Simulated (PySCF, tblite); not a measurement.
# AlCl₃: changes of charge

Wanted: changes of charge for AlCl₃ (`[Cl][Al]([Cl])[Cl]`).

Programs: tblite 0.8.0 and PySCF 2.14.0, with routines of our own; each step states its level. All values are computed. Atoms count from 0.

## (1) The starting structure

4 atoms, charge 0, multiplicity 1; geometry from: start built from the parent or by distance geometry.

## (2) Relaxing the molecule with GFN2-xTB

What the job is given:

```
{"job": {"kind": "relax", "xc": "GFN2-xTB", "basis": "xTB"}, "charge": 0, "multiplicity": 1}
Cl     2.211100    -0.226900    -0.026500
Al    -0.001400     0.022800     0.074900
Cl    -0.920800     1.993500    -0.034700
Cl    -1.268400    -1.779800    -0.059400
```

Run with:

```bash
$ OMP_NUM_THREADS=1 python redox_run.py task.json out
```

This one command runs all jobs of the session in turn.

What it wrote:

```text
step      E/eV     max force
  0    -405.49637    2.201
  1    -405.67674    1.986
  2    -406.09116    1.203
  3    -406.14077    0.423
  4    -406.15313    0.154
  5    -406.15389    0.135
  6    -406.15458    0.112
  7    -406.15602    0.079
  8    -406.15658    0.046
  9    -406.15669    0.020
 10    -406.15671    0.014
 11    -406.15673    0.017
 12    -406.15676    0.024
 13    -406.15680    0.027
 14    -406.15685    0.020
 15    -406.15686    0.007
```

The steps of the relaxation:

```csv
step,energy from step 0 (eV),largest force (eV/Å)
0,0.0000,2.2006
1,-0.1804,1.9860
2,-0.5948,1.2032
3,-0.6444,0.4230
4,-0.6568,0.1541
5,-0.6575,0.1354
6,-0.6582,0.1120
7,-0.6596,0.0790
8,-0.6602,0.0464
9,-0.6603,0.0196
10,-0.6603,0.0143
11,-0.6604,0.0168
12,-0.6604,0.0242
13,-0.6604,0.0270
14,-0.6605,0.0197
15,-0.6605,0.0073
```

Close pairs (by a distance rule), those that changed most:

```csv
bond,before (Å),after (Å),change (Å)
Cl0–Al1,2.229,2.030,-0.199
Al1–Cl3,2.207,2.030,-0.178
Al1–Cl2,2.177,2.030,-0.147
```

The next job starts from the end point, and lists it.

## (3) Vibrational analysis with GFN2-xTB

What the job is given:

```
{"job": {"kind": "ir", "xc": "GFN2-xTB", "basis": "xTB"}, "charge": 0, "multiplicity": 1}
Cl     2.025604    -0.192576     0.001503
Al     0.005011     0.002133    -0.011047
Cl    -0.836121     1.849934    -0.006574
Cl    -1.174025    -1.649946    -0.029590
```

What it wrote:

```text
mode    cm-1     km/mol
  1     115.4     10.04
  2     115.6      9.98
  3     216.2      4.46
  4     387.6      0.00
  5     613.8     93.04
  6     614.5     93.01
ZPE 12.340  H(298)-E 29.011  G(298)-E -64.790 kJ/mol  S 314.61 J/(mol K)
```

Which atoms move in the most intense modes:

```csv
cm⁻¹,km/mol,atoms
115,10.0,"Cl3 40 %, Cl0 25 %, Cl2 21 %, Al1 14 %"
116,10.0,"Cl2 36 %, Cl0 32 %, Cl3 17 %, Al1 14 %"
216,4.5,Al1 80 %
614,93.0,"Al1 66 %, Cl2 21 %, Cl0 12 %"
614,93.0,"Al1 66 %, Cl3 22 %, Cl0 11 %"
```

## (4) Geometry optimisation at PBE0-D3(BJ)/def2-SVP

What the job is given:

```
{"job": {"xc": "PBE0", "basis": "def2-SVP", "d3": "d3bj", "grid": 1, "kind": "geom"}, "charge": 0, "multiplicity": 1}
Cl     2.025604    -0.192576     0.001503
Al     0.005011     0.002133    -0.011047
Cl    -0.836121     1.849934    -0.006574
Cl    -1.174025    -1.649946    -0.029590
```

What it wrote:

```text
step   0  E = -1622.16812016  max force = 0.020135
step   1  E = -1622.17071423  max force = 0.002167
step   2  E = -1622.17075516  max force = 0.000553
step   3  E = -1622.17074579  max force = 0.001276
step   4  E = -1622.17074679  max force = 0.001196
step   5  E = -1622.17075616  max force = 0.000641
step   6  E = -1622.17076085  max force = 0.000213
optimisation converged
```

Wall time 10 s (1 thread of Arm Neoverse V1, shared host).

The steps of the relaxation:

```csv
step,energy from step 0 (eV),largest force component (eV/Å)
0,0.0000,1.0354
1,-0.0706,0.1114
2,-0.0717,0.0284
3,-0.0714,0.0656
4,-0.0715,0.0615
5,-0.0717,0.0330
6,-0.0719,0.0110
```

Close pairs (by a distance rule), those that changed most:

```csv
bond,before (Å),after (Å),change (Å)
Cl0–Al1,2.030,2.078,+0.048
Al1–Cl3,2.030,2.078,+0.048
Al1–Cl2,2.030,2.077,+0.046
```

The next job starts from the end point, and lists it.

```csv
at the end point,value
point group (found at 0.08 Å tolerance),D3h
"rotational constants (GHz, main isotopes)","2.250, 2.215, 1.116"
dipole moment (D),0.04
```

## (5) Harmonic vibrations (AlCl₃): PBE0-D3(BJ)/def2-SVP

What the job is given:

```
{"job": {"xc": "PBE0", "basis": "def2-SVP", "d3": "d3bj", "grid": 2, "kind": "hessian"}, "charge": 0, "multiplicity": 1}
Cl     2.058843    -0.332482     0.043688
Al     0.007968    -0.001712    -0.012052
Cl    -0.725456     1.940984    -0.009291
Cl    -1.322489    -1.596505    -0.067091
```

What it wrote:

```text
coarse grid: 6496 points
cycle   1  E = -1621.9557012941  dE =  2.406e-01  |g| = 3.870e-01  |ddm| = 2.206e+00
cycle   2  E = -1621.9416282896  dE =  1.407e-02  |g| = 4.550e-01  |ddm| = 1.118e+00
cycle   3  E = -1622.0027877231  dE = -6.116e-02  |g| = 2.964e-02  |ddm| = 6.196e-01
cycle   4  E = -1622.0030223891  dE = -2.347e-04  |g| = 6.265e-03  |ddm| = 3.617e-02
cycle   5  E = -1622.0030331686  dE = -1.078e-05  |g| = 3.053e-04  |ddm| = 8.026e-03
cycle   6  E = -1622.0030331979  dE = -2.926e-08  |g| = 4.808e-05  |ddm| = 5.013e-04
final grid: 47128 points
cycle   7  E = -1622.1707393093  dE = -6.066e-06  |g| = 1.970e-03  |ddm| = 7.710e-03
cycle   8  E = -1622.1707394942  dE = -1.849e-07  |g| = 1.747e-03  |ddm| = 4.772e-03
cycle   9  E = -1622.1707402856  dE = -7.914e-07  |g| = 2.480e-04  |ddm| = 2.400e-03
cycle  10  E = -1622.1707403047  dE = -1.914e-08  |g| = 1.193e-05  |ddm| = 3.146e-04
cycle  11  E = -1622.1707403048  dE = -4.138e-11  |g| = 3.687e-06  |ddm| = 1.592e-05
converged SCF energy = -1622.1707403048

mode    cm-1
  1     146.5
  2     147.2
  3     202.6
  4     389.8
  5     641.0
  6     642.5
ZPE 12.978  H(298)-E 29.327  G(298)-E -63.831 kJ/mol  S 312.45 J/(mol K)
```

Run time: 23 s. Hardware: 1 thread of Arm Neoverse V1, shared host; peak memory 0.84 GiB.

Zero-point energy 12.98 kJ/mol (xTB gave 12.34).

## (6) Single point (AlCl3): wB97X-D3(BJ)/ma-def2-TZVP

Geometry: PBE0-D3(BJ)/def2-SVP.

What the job is given:

```
{"job": {"kind": "sp", "xc": "wB97X", "basis": "ma-def2-TZVP", "d3": "d3bj", "grid": 2}, "charge": 0, "multiplicity": 1}
Cl     2.058843    -0.332482     0.043688
Al     0.007968    -0.001712    -0.012052
Cl    -0.725456     1.940984    -0.009291
Cl    -1.322489    -1.596505    -0.067091
```

What it wrote:

```text
coarse grid: 6496 points
cycle   1  E = -1623.2905607030  dE =  2.552e-01  |g| = 4.167e-01  |ddm| = 1.867e+00
cycle   2  E = -1623.3207169012  dE = -3.016e-02  |g| = 3.415e-01  |ddm| = 7.347e-01
cycle   3  E = -1623.3467653123  dE = -2.605e-02  |g| = 2.216e-02  |ddm| = 2.833e-01
cycle   4  E = -1623.3470045006  dE = -2.392e-04  |g| = 6.369e-03  |ddm| = 3.657e-02
cycle   5  E = -1623.3470348053  dE = -3.030e-05  |g| = 1.646e-03  |ddm| = 1.508e-02
cycle   6  E = -1623.3470357980  dE = -9.927e-07  |g| = 4.675e-04  |ddm| = 1.720e-03
final grid: 47128 points
cycle   7  E = -1623.3378116454  dE = -2.800e-05  |g| = 7.644e-03  |ddm| = 1.568e-02
cycle   8  E = -1623.3378143638  dE = -2.718e-06  |g| = 3.627e-03  |ddm| = 5.179e-03
cycle   9  E = -1623.3378155342  dE = -1.170e-06  |g| = 3.374e-04  |ddm| = 2.345e-03
cycle  10  E = -1623.3378155591  dE = -2.484e-08  |g| = 6.181e-05  |ddm| = 2.992e-04
cycle  11  E = -1623.3378155604  dE = -1.308e-09  |g| = 1.403e-05  |ddm| = 6.600e-05
converged SCF energy = -1623.3378155604
```

Wall time 5.9 s (1 thread of Arm Neoverse V1, shared host); peak memory 0.56 GiB.

The fields below are evaluated on a grid from the run's orbitals.

Frontier orbitals at wB97X/ma-def2-TZVP, with the share of their density that lies nearest to each atom:

```csv
orbital,energy (eV),lies on
HOMO,-11.91,"Cl0, Cl2, Cl3 about 33 % each"
LUMO,0.15,"Al1 38 %; Cl0, Cl2, Cl3 about 21 % each"
```

ELF in a plane through or near 4 of the atoms.

Values, 10 rows by 14 columns:
```
0.00 0.00 0.00 0.00 0.00 0.00 0.00 0.00 0.00 0.00 0.00 0.00 0.00 0.00
0.00 0.00 0.00 0.00 0.02 0.02 0.00 0.00 0.00 0.00 0.00 0.00 0.00 0.00
0.00 0.00 0.02 0.31 0.59 0.63 0.25 0.01 0.02 0.16 0.18 0.04 0.00 0.00
0.00 0.02 0.36 0.83 0.41 0.71 0.65 0.06 0.50 0.83 0.87 0.62 0.15 0.00
0.00 0.04 0.49 0.88 0.59 0.77 0.25 0.07 0.79 0.29 0.68 0.84 0.44 0.01
0.00 0.00 0.06 0.25 0.28 0.18 0.38 0.79 0.23 0.75 0.83 0.70 0.27 0.00
0.00 0.00 0.00 0.01 0.11 0.67 0.84 0.83 0.38 0.04 0.08 0.09 0.01 0.00
0.00 0.00 0.00 0.09 0.59 0.89 0.70 0.18 0.80 0.34 0.00 0.00 0.00 0.00
0.00 0.00 0.00 0.01 0.17 0.60 0.76 0.75 0.51 0.12 0.00 0.00 0.00 0.00
0.00 0.00 0.00 0.00 0.00 0.01 0.02 0.02 0.01 0.00 0.00 0.00 0.00 0.00
```
The map spans 9.1 Å across and 9.3 Å up, centred on the molecule. Atoms in the plane (x, y in Å): Cl0 (1.9, 0.8), Al1 (0.0, 0.0), Cl2 (-0.3, -2.0), Cl3 (-1.6, 1.3).

log10 of the density (e/Å³) in the same plane.

Ten even steps from ' ' (-4.0) to '@' (3.1):
```
          ..........                                    
          ..........                                    
          ..................                            
        ....::::::::::::::....................          
    ....::::------==------::::::::::::::::::::....      
    ..::----==++++++++====----------======----::::..    
  ..::::--==++++****++++====----====++++++====--::::..  
....::::--==++**##@@**++++======++++++****++====--::....
....::::--==++++++**++++++++++==++++**%%##**++==--::....
......::----====++++++++**####**++++++****++====--::....
..  ....::::------======**####**====++++++====----::..  
      ....::::::----====++++++============----::::....  
        ....::::--====++++++++++==--------::::::....    
          ..::----==++++####**++====--::::....          
          ..::----==++++%%%%**++====--::....            
          ..::::--====++++++++++==----::..              
            ..::::--============----::....              
            ....::::------------::::....                
                ......::::::::......                    
                      ..........                        
```
The map spans 9.1 Å across and 9.3 Å up, centred on the molecule. Atoms in the plane (x, y in Å): Cl0 (1.9, 0.8), Al1 (0.0, 0.0), Cl2 (-0.3, -2.0), Cl3 (-1.6, 1.3).

On the surface of density 0.002 e/bohr³ the electrostatic potential runs from -0.19 V near Cl2 to 3.93 V near Al1.

## (7) Single point (AlCl₃+ (doublet)): wB97X-D3(BJ)/ma-def2-TZVP

Geometry: PBE0-D3(BJ)/def2-SVP, that of another charge or spin state.

What the job is given:

```
{"job": {"kind": "sp", "xc": "wB97X", "basis": "ma-def2-TZVP", "d3": "d3bj", "grid": 2}, "charge": 1, "multiplicity": 2}
Cl     2.058843    -0.332482     0.043688
Al     0.007968    -0.001712    -0.012052
Cl    -0.725456     1.940984    -0.009291
Cl    -1.322489    -1.596505    -0.067091
```

What it wrote:

```text
final grid: 47128 points
cycle   1  E = -1622.8937419670  dE = -4.682e-10  |g| = 7.661e-06  |ddm| = 2.531e-05
converged SCF energy = -1622.8937419670
```

It took 49 s on 1 thread of Arm Neoverse V1, shared host; peak memory 0.61 GiB.

## (8) Geometry optimisation with GFN2-xTB

This step treats AlCl₃+ (doublet), labelled `[Cl][Al]([Cl])[Cl+]` (the label fixes atoms and charge, not where charge and spin sit).

What the job is given:

```
{"job": {"kind": "relax", "xc": "GFN2-xTB", "basis": "xTB"}, "charge": 1, "multiplicity": 2}
Cl     2.075100    -0.338600     0.038400
Al    -0.002800     0.006900    -0.035100
Cl    -0.708000     1.933400    -0.006100
Cl    -1.325000    -1.581900    -0.087700
```

What it wrote:

```text
step      E/eV     max force
  0    -391.22239    0.937
  1    -391.24171    0.729
  2    -391.26614    0.360
  3    -391.26884    0.111
  4    -391.26925    0.062
  5    -391.26948    0.026
  6    -391.26949    0.024
  7    -391.26958    0.005
```

The steps of the relaxation:

```csv
step,energy from step 0 (eV),largest force (eV/Å)
0,0.0000,0.9371
1,-0.0193,0.7286
2,-0.0437,0.3602
3,-0.0464,0.1115
4,-0.0469,0.0619
5,-0.0471,0.0261
6,-0.0471,0.0241
7,-0.0472,0.0052
```

Close pairs (by a distance rule), those that changed most:

```csv
bond,before (Å),after (Å),change (Å)
Cl0–Al1,2.108,2.036,-0.072
Al1–Cl3,2.068,2.037,-0.031
Al1–Cl2,2.052,2.038,-0.014
```

The end geometry stands in the next job.

## (9) Vibrational analysis with GFN2-xTB

What the job is given:

```
{"job": {"kind": "ir", "xc": "GFN2-xTB", "basis": "xTB"}, "charge": 1, "multiplicity": 2}
Cl     2.022034    -0.331422     0.032681
Al     0.013881    -0.001143    -0.022327
Cl    -0.697200     1.908616    -0.010234
Cl    -1.299381    -1.556220    -0.090574
```

What it wrote:

```text
mode    cm-1     km/mol
  1      59.6      0.54
  2      61.1      0.65
  3     224.3      1.09
  4     373.5      0.00
  5     552.3      0.56
  6     558.3      0.48
ZPE 10.940  H(298)-E 28.362  G(298)-E -68.627 kJ/mol  S 325.31 J/(mol K)
```

The strongest bands and the atoms that carry them (share of the mass-weighted mode):

```csv
cm⁻¹,km/mol,atoms
60,0.5,"Cl2 40 %, Cl3 24 %, Cl0 20 %, Al1 17 %"
61,0.7,"Cl0 35 %, Cl3 32 %, Al1 17 %, Cl2 16 %"
224,1.1,Al1 80 %
552,0.6,"Al1 62 %, Cl2 24 %"
558,0.5,"Al1 63 %, Cl0 21 %, Cl3 15 %"
```

## (10) Optimising the geometry at PBE0-D3(BJ)/def2-SVP

This step treats AlCl3+ (doublet), labelled `[Cl][Al]([Cl])[Cl+]` (the label fixes atoms and charge, not where charge and spin sit).

What the job is given:

```
{"job": {"xc": "PBE0", "basis": "def2-SVP", "d3": "d3bj", "grid": 1, "kind": "geom"}, "charge": 1, "multiplicity": 2}
Cl     2.022034    -0.331422     0.032681
Al     0.013881    -0.001143    -0.022327
Cl    -0.697200     1.908616    -0.010234
Cl    -1.299381    -1.556220    -0.090574
```

What it wrote:

```text
step   0  E = -1621.74852949  max force = 0.018206
step   1  E = -1621.75090263  max force = 0.002317
step   2  E = -1621.75096569  max force = 0.001541
step   3  E = -1621.75239195  max force = 0.010262
step   4  E = -1621.75379722  max force = 0.013059
step   5  E = -1621.75217421  max force = 0.017258
step   6  E = -1621.75685222  max force = 0.007510
step   7  E = -1621.75726722  max force = 0.005542
step   8  E = -1621.75766103  max force = 0.002757
step   9  E = -1621.75770019  max force = 0.001508
step  10  E = -1621.75771536  max force = 0.003485
step  11  E = -1621.75772777  max force = 0.002783
step  12  E = -1621.75775189  max force = 0.001262
step  13  E = -1621.75776240  max force = 0.000782
step  14  E = -1621.75777051  max force = 0.000182
optimisation converged
```

Run time: 40 s. Hardware: 1 thread of Arm Neoverse V1, shared host.

Step by step: (the energy doesn't fall at every step)

```csv
step,energy from step 0 (eV),largest force component (eV/Å)
0,0.0000,0.9362
1,-0.0646,0.1191
2,-0.0663,0.0792
3,-0.1051,0.5277
4,-0.1433,0.6715
5,-0.0992,0.8874
6,-0.2265,0.3862
7,-0.2378,0.2850
8,-0.2485,0.1418
9,-0.2495,0.0775
10,-0.2500,0.1792
11,-0.2503,0.1431
12,-0.2510,0.0649
13,-0.2512,0.0402
14,-0.2515,0.0094
```

Distances of close pairs at the start and the end, largest changes first:

```csv
bond,before (Å),after (Å),change (Å)
Al1–Cl3,2.037,2.137,+0.100
Al1–Cl2,2.038,2.136,+0.098
Cl0–Al1,2.036,2.018,-0.018
```

The final coordinates are the input of the step that follows.

```csv
at the end point,value
point group (found at 0.08 Å tolerance),C2v
"rotational constants (GHz, main isotopes)","3.690, 1.625, 1.128"
⟨S²⟩,0.754
```

(Continued in part 2 of 3.)
